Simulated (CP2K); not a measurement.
# GFN0-xTB run of CHBO2 (SMILES O=C1BO1), part 2 of 2

CP2K 2026.2. Earlier steps stand in the parts before.

### Step 3. The distorted shape

calc.inp

```
&GLOBAL
  PROJECT calc
  RUN_TYPE ENERGY
  PRINT_LEVEL MEDIUM
&END GLOBAL

&FORCE_EVAL
  METHOD QS
  &DFT
    &QS
      METHOD XTB
      EPS_DEFAULT 1.0E-10
      &XTB
        GFN_TYPE 0
        CHECK_ATOMIC_CHARGES F
      &END XTB
    &END QS
    &POISSON
      PERIODIC NONE
      POISSON_SOLVER ANALYTIC
    &END POISSON
    &SCF
      SCF_GUESS ATOMIC
      EPS_SCF 1.0E-07
      MAX_SCF 150
      ADDED_MOS 4
      &DIAGONALIZATION
        ALGORITHM STANDARD
      &END DIAGONALIZATION
      &MIXING
        METHOD DIRECT_P_MIXING
        ALPHA 0.4
      &END MIXING
      &SMEAR ON
        METHOD FERMI_DIRAC
        ELECTRONIC_TEMPERATURE [K] 300
      &END SMEAR
    &END SCF
    &PRINT
      &MOMENTS
        PERIODIC F
        REFERENCE COM
        MAX_MOMENT 1
      &END MOMENTS
      &MO ON
        ENERGIES T
        OCCUPATION_NUMBERS T
        NDIGITS 6
        &EACH
          QS_SCF 0
        &END EACH
        ADD_LAST NUMERIC
      &END MO
      &HIRSHFELD OFF
      &END HIRSHFELD
    &END PRINT
  &END DFT
  &SUBSYS
    &CELL
      ABC 17.1 18.7 18.3
      PERIODIC NONE
    &END CELL
    &COORD
      O     -0.705149    -1.072798     1.399584
      C     -0.238400    -0.392035     0.571336
      B      0.185617     0.625192    -0.416783
      O      0.331089    -0.750871    -0.642327
      H      0.443469     1.606685    -0.935160
    &END COORD
    &TOPOLOGY
      &CENTER_COORDINATES
      &END CENTER_COORDINATES
    &END TOPOLOGY
  &END SUBSYS
&END FORCE_EVAL
```

Started as:

```sh
OMP_NUM_THREADS=1 cp2k.psmp -i calc.inp > calc.out 2>&1
```

Standard output:

```text
CP2K| version string:                                       CP2K version 2026.2
 CP2K| Input file name                                                  calc.inp

 GLOBAL| Basis set file name                                           BASIS_SET
 GLOBAL| Potential file name                                           POTENTIAL
 GLOBAL| Coordinate file name                                      __STD_INPUT__
 GLOBAL| Method name                                                        CP2K
 GLOBAL| Project name                                                       calc
 GLOBAL| Run type                                                         ENERGY
 GLOBAL| FFT library                                                       FFTW3
 GLOBAL| Diagonalization library                                       ScaLAPACK
 GLOBAL| Global print level                                               MEDIUM
 GLOBAL| Total number of message passing processes                             1
 GLOBAL| Number of threads for this process                                    1
 GLOBAL| CPU model name                          Intel(R) Xeon(R) Platinum 8488C

 CELL| Volume [angstrom^3]:                                          5851.791000
 CELL| Vector a [angstrom]:      17.100     0.000     0.000   |a| =    17.100000
 CELL| Vector b [angstrom]:       0.000    18.700     0.000   |b| =    18.700000
 CELL| Vector c [angstrom]:       0.000     0.000    18.300   |c| =    18.300000
 CELL| Angle (b,c), alpha [degree]:                                    90.000000
 CELL| Angle (a,c), beta  [degree]:                                    90.000000
 CELL| Angle (a,b), gamma [degree]:                                    90.000000
 CELL| Numerically orthorhombic:                                             YES
 CELL| Periodicity                                                          NONE

 GENERATE|  Preliminary Number of Bonds generated:                             0
 GENERATE|  Achieved consistency in connectivity generation.

 xTB| Parameter file                                             xTB0_parameters
 xTB| Basis expansion STO-NG                                                   6
 xTB| Basis expansion STO-NG for Hydrogen                                      4
 xTB| Repulsive pair potential accuracy                               0.1000E-09
 xTB| Repulsive enhancement factor                                     -0.090000
 xTB| Halogen interaction potential                                            T
 xTB| Halogen interaction potential cutoff radius                         20.000
 xTB| Nonbonded interactions                                                   F
 xTB| vdW potential type:                                                  DFTD4
 xTB| D4 Dispersion: Parameter                                         dftd3.dat
 xTB| Huckel constants ks kp kd                        2.000     2.487     2.270
 xTB| Huckel constants ksp k2sh                                  2.243     1.124
 xTB| Mataga-Nishimoto exponent                                            2.000
 xTB| Repulsion potential exponent                                         1.500
 xTB| Coordination number scaling kcn(s) kcn(p) kc     0.006    -0.003    -0.005
 xTB| Electronegativity scaling                                            0.000
 xTB| Halogen potential scaling kxr kx2                          1.300     0.440
 xTB| SCC mixer:                                                       NONE
 xTB| tblite accuracy:                                                 1.000E+00
 xTB| tblite SCC mixer damping:                                            0.400
 xTB| tblite SCC mixer iterations:                                           250
 xTB| tblite SCC mixer memory:                                               250
 xTB| tblite SCC mixer solver:                                         GVD
 xTB| tblite SCC mixer omega0:                                         1.000E-02
 xTB| tblite SCC mixer min weight:                                     1.000E+00
 xTB| tblite SCC mixer max weight:                                     1.000E+05
 xTB| tblite SCC mixer weight factor:                                  1.000E-02

 vdW POTENTIAL|                                                   Pair Potential
 vdW POTENTIAL|          DFT-D4(Version 4.0)
 vdW POTENTIAL|          see
 vdW POTENTIAL|          E. Caldeweyher et al, PCCP 22: 8499 (2020)
 vdW POTENTIAL|          E. Caldeweyher et al, JCP 150: 154122 (2019)
 vdW POTENTIAL|          E. Caldeweyher et al, JCP 147: 034112 (2017)

 ATOMIC KIND INFORMATION

  1. Atomic kind: O                                     Number of atoms:       2

     Orbital Basis Set                                             Oxygen_STO-6G

       Number of orbital shell sets:                                           2
       Number of orbital shells:                                               2
       Number of primitive Cartesian functions:                               12
       Number of Cartesian basis functions:                                    4
       Number of spherical basis functions:                                    4
       Norm type:                                                              2

     AE Potential information for                                         Oxygen
       Gaussian exponent of the core charge distribution:               3.753049
       Electronic configuration (s p d ...):                       2   4   0   0

  2. Atomic kind: C                                     Number of atoms:       1

     Orbital Basis Set                                             Carbon_STO-6G

       Number of orbital shell sets:                                           2
       Number of orbital shells:                                               2
       Number of primitive Cartesian functions:                               12
       Number of Cartesian basis functions:                                    4
       Number of spherical basis functions:                                    4
       Norm type:                                                              2

     AE Potential information for                                         Carbon
       Gaussian exponent of the core charge distribution:               3.373250
       Electronic configuration (s p d ...):                       2   2   0   0

  3. Atomic kind: B                                     Number of atoms:       1

     Orbital Basis Set                                              Boron_STO-6G

       Number of orbital shell sets:                                           2
       Number of orbital shells:                                               2
       Number of primitive Cartesian functions:                               12
       Number of Cartesian basis functions:                                    4
       Number of spherical basis functions:                                    4
       Norm type:                                                              2

     AE Potential information for                                          Boron
       Gaussian exponent of the core charge distribution:               2.974420
       Electronic configuration (s p d ...):                       2   1   0   0

  4. Atomic kind: H                                     Number of atoms:       1

     Orbital Basis Set                                           Hydrogen_STO-4G

       Number of orbital shell sets:                                           2
       Number of orbital shells:                                               2
       Number of primitive Cartesian functions:                               16
       Number of Cartesian basis functions:                                    2
       Number of spherical basis functions:                                    2
       Norm type:                                                              2

     AE Potential information for                                       Hydrogen
       Gaussian exponent of the core charge distribution:              12.500000
       Electronic configuration (s p d ...):                       1   0   0   0

 MOLECULE KIND INFORMATION

 All atoms are their own molecule, skipping detailed information

 TOTAL NUMBERS AND MAXIMUM NUMBERS

  Total number of            - Atomic kinds:                                   4
                             - Atoms:                                          5
                             - Shell sets:                                    10
                             - Shells:                                        10
                             - Primitive Cartesian functions:                 64
                             - Cartesian basis functions:                     18
                             - Spherical basis functions:                     18

  Maximum angular momentum of the orbital basis functions:                     1

 MODULE QUICKSTEP: ATOMIC COORDINATES IN ANGSTROM

   Atom Kind Element         X             Y             Z       Z(eff)     Mass
      1    1 O     8      7.975691      8.010259     10.317372   6.0000  15.9994
      2    2 C     6      8.442440      8.691022      9.489124   4.0000  12.0107
      3    3 B     5      8.866457      9.708249      8.501005   3.0000  10.8110
      4    1 O     8      9.011929      8.332186      8.275461   6.0000  15.9994
      5    4 H     1      9.124309     10.689742      7.982628   1.0000   1.0079

                        added MOs                                         4    0
                        --------------------------------------------------------
                        Smear method:                                FERMI_DIRAC
                        Electronic temperature [K]:                        300.0
                        Electronic temperature [a.u.]:                  9.50E-04
                        Accuracy threshold:                             1.00E-10
                        --------------------------------------------------------
                        No outer SCF

 PW_GRID| Information for grid number                                          1
 PW_GRID| Cutoff [a.u.]                                                      1.0
 PW_GRID| spherical cutoff:                                                   NO
 PW_GRID|   Bounds   1             -7       7                Points:          15
 PW_GRID|   Bounds   2             -7       7                Points:          15
 PW_GRID|   Bounds   3             -7       7                Points:          15
 PW_GRID| Volume element (a.u.^3)   11.70         Volume (a.u.^3)     39489.8436
 PW_GRID| Grid span                                                    FULLSPACE

 POISSON| Solver                                                        ANALYTIC
 POISSON| Periodicity                                                       NONE

 EEQ| Molecular solver time[s]                                             0.000

 Extrapolation method: initial_guess

 Number of electrons:                                                         20
 Number of occupied orbitals:                                                 10
 Number of molecular orbitals:                                                14

 Number of orbital functions:                                                 18
 Number of independent orbital functions:                                     18

 MO| EIGENVALUES AND OCCUPATION NUMBERS
 MO|
 MO|  Index      Eigenvalue [a.u.]        Eigenvalue [eV]             Occupation
 MO|      1              -0.694195             -18.890015               2.000000
 MO|      2              -0.677616             -18.438861               2.000000
 MO|      3              -0.568372             -15.466196               2.000000
 MO|      4              -0.534648             -14.548508               2.000000
 MO|      5              -0.514882             -14.010662               2.000000
 MO|      6              -0.508567             -13.838816               2.000000
 MO|      7              -0.501494             -13.646340               2.000000
 MO|      8              -0.444157             -12.086115               2.000000
 MO|      9              -0.437164             -11.895831               2.000000
 MO|     10              -0.367689             -10.005317               2.000000
 MO|     11              -0.270193              -7.352317               0.000000
 MO|     12              -0.177731              -4.836309               0.000000
 MO|     13              -0.104532              -2.844468               0.000000
 MO|     14              -0.056710              -1.543156               0.000000
 MO| Sum:                                                              20.000000
 MO| E(Fermi):           -0.303119 a.u.         -8.248280 eV
 MO| Band gap:            0.097496 a.u.          2.653000 eV

 Diagonalization                       Time:      0.00            -10.4793374802
  Core Hamiltonian energy:                                    -10.49756682572922
  Repulsive potential energy:                                   0.05936325998425
  SRB Correction energy:                                       -0.04769089076637
  Charge equilibration energy:                                 -0.04036924190072
  Dispersion energy:                                           -0.00076467251198
  Electronic entropic energy:                                  -0.00000000000000
  Fermi energy:                                                -0.30311873139524

  Total energy:                                               -10.47933748015766

 MULLIKEN POPULATION ANALYSIS

  # Atom   Element   Kind        Atomic population                    Net charge
       1     O          1                 6.373011                     -0.373011
       4     O          1                 6.348830                     -0.348830
       2     C          2                 3.829099                      0.170901
       3     B          3                 2.169596                      0.830404
       5     H          4                 1.279463                     -0.279463
 # Total charge                          20.000000                      0.000000

 TB_DIPOLE| Dipole type                                             non-periodic
 TB_DIPOLE| Ref. Point [Bohr]      16.18796769      16.30107954      17.31013030
 TB_DIPOLE| Moment [a.u.]           0.25888432       1.25713245      -0.53878180
 TB_DIPOLE| Moment [Debye]          0.65801825       3.19531167      -1.36944660
 TB_DIPOLE| Derivative [a.u.]       0.00000000       0.00000000       0.00000000

 MO| EIGENVALUES AND OCCUPATION NUMBERS
 MO|
 MO|  Index      Eigenvalue [a.u.]        Eigenvalue [eV]             Occupation
 MO|      1              -0.694195             -18.890015               2.000000
 MO|      2              -0.677616             -18.438861               2.000000
 MO|      3              -0.568372             -15.466196               2.000000
 MO|      4              -0.534648             -14.548508               2.000000
 MO|      5              -0.514882             -14.010662               2.000000
 MO|      6              -0.508567             -13.838816               2.000000
 MO|      7              -0.501494             -13.646340               2.000000
 MO|      8              -0.444157             -12.086115               2.000000
 MO|      9              -0.437164             -11.895831               2.000000
 MO|     10              -0.367689             -10.005317               2.000000
 MO|     11              -0.270193              -7.352317               0.000000
 MO|     12              -0.177731              -4.836309               0.000000
 MO|     13              -0.104532              -2.844468               0.000000
 MO|     14              -0.056710              -1.543156               0.000000
 MO| Sum:                                                              20.000000
 MO| E(Fermi):           -0.303119 a.u.         -8.248280 eV
 MO| Band gap:            0.097496 a.u.          2.653000 eV

 ENERGY| Total FORCE_EVAL ( QS ) energy [hartree]            -10.479337480157664

 MEMORY| Estimated peak process memory [MiB]                                 190

 -------------------------------------------------------------------------------
 ----                             MULTIGRID INFO                            ----
 -------------------------------------------------------------------------------
 total grid count     :          2756              cutoff [a.u.]            1.00

 -------------------------------------------------------------------------------
 -                                                                             -
 -                                T I M I N G                                  -
 -                                                                             -
 -------------------------------------------------------------------------------
 SUBROUTINE                       CALLS  ASD         SELF TIME        TOTAL TIME
                                MAXIMUM       AVERAGE  MAXIMUM  AVERAGE  MAXIMUM
 CP2K                                 1  1.0    0.004    0.004    0.016    0.016
 qs_init_subsys                       1  2.0    0.001    0.001    0.007    0.007
 qs_energies                          1  2.0    0.000    0.000    0.004    0.004
 parser_read_line                   467  3.0    0.000    0.000    0.003    0.003
 parser_read_line_low                 4  4.0    0.002    0.002    0.002    0.002
 init_scf_run                         1  3.0    0.000    0.000    0.002    0.002
 qs_env_setup                         1  3.0    0.000    0.000    0.002    0.002
 qs_env_rebuild_pw_env                2  3.5    0.000    0.000    0.001    0.001
 pw_env_rebuild                       1  5.0    0.000    0.000    0.001    0.001
 scf_env_initial_rho_setup            1  4.0    0.000    0.000    0.001    0.001
 scf_c_write_parameters               1  3.0    0.001    0.001    0.001    0.001
 calculate_first_density_matrix       1  5.0    0.000    0.000    0.001    0.001
 calculate_dm_sparse                  2  5.5    0.000    0.000    0.001    0.001
 cp_dbcsr_plus_fm_fm_t                2  6.5    0.000    0.000    0.001    0.001
 qs_energies_init_hamiltonians        1  3.0    0.000    0.000    0.001    0.001
 -------------------------------------------------------------------------------

 -------------------------------------------------------------------------------
```

It took 0.9 s on 1 thread of Intel Xeon Platinum 8488C (Sapphire Rapids), shared host; peak memory 0.19 GiB.

### Step 4. What came out

This closing draws on all 2 parts.

At GFN0-xTB:

```
                                                  quantity         value
                                 first shape: total energy  -10.47973 Eh
    first shape: dipole moment (from atomic charges alone)        3.30 D
                                  first shape: HOMO energy      -9.99 eV
                                  first shape: LUMO energy      -7.34 eV
                                first shape: HOMO–LUMO gap       2.65 eV
                            first shape: dispersion energy  -2.01 kJ/mol
                             distorted shape: total energy  -10.47934 Eh
distorted shape: dipole moment (from atomic charges alone)        3.54 D
                              distorted shape: HOMO energy     -10.01 eV
                              distorted shape: LUMO energy      -7.35 eV
                            distorted shape: HOMO–LUMO gap       2.65 eV
                        distorted shape: dispersion energy  -2.01 kJ/mol
                    energy change with the atoms displaced      0.011 eV
```

What this shows: With the atoms displaced the energy rises by 0.01 eV (1.0 kJ/mol). The first shape isn't relaxed at this level, so the change isn't measured from a minimum. The dipole (first shape) comes from point charges on the atoms alone, without atomic dipoles, so it is partial. The dipole (distorted shape) comes from point charges on the atoms alone, without atomic dipoles, so it is partial.
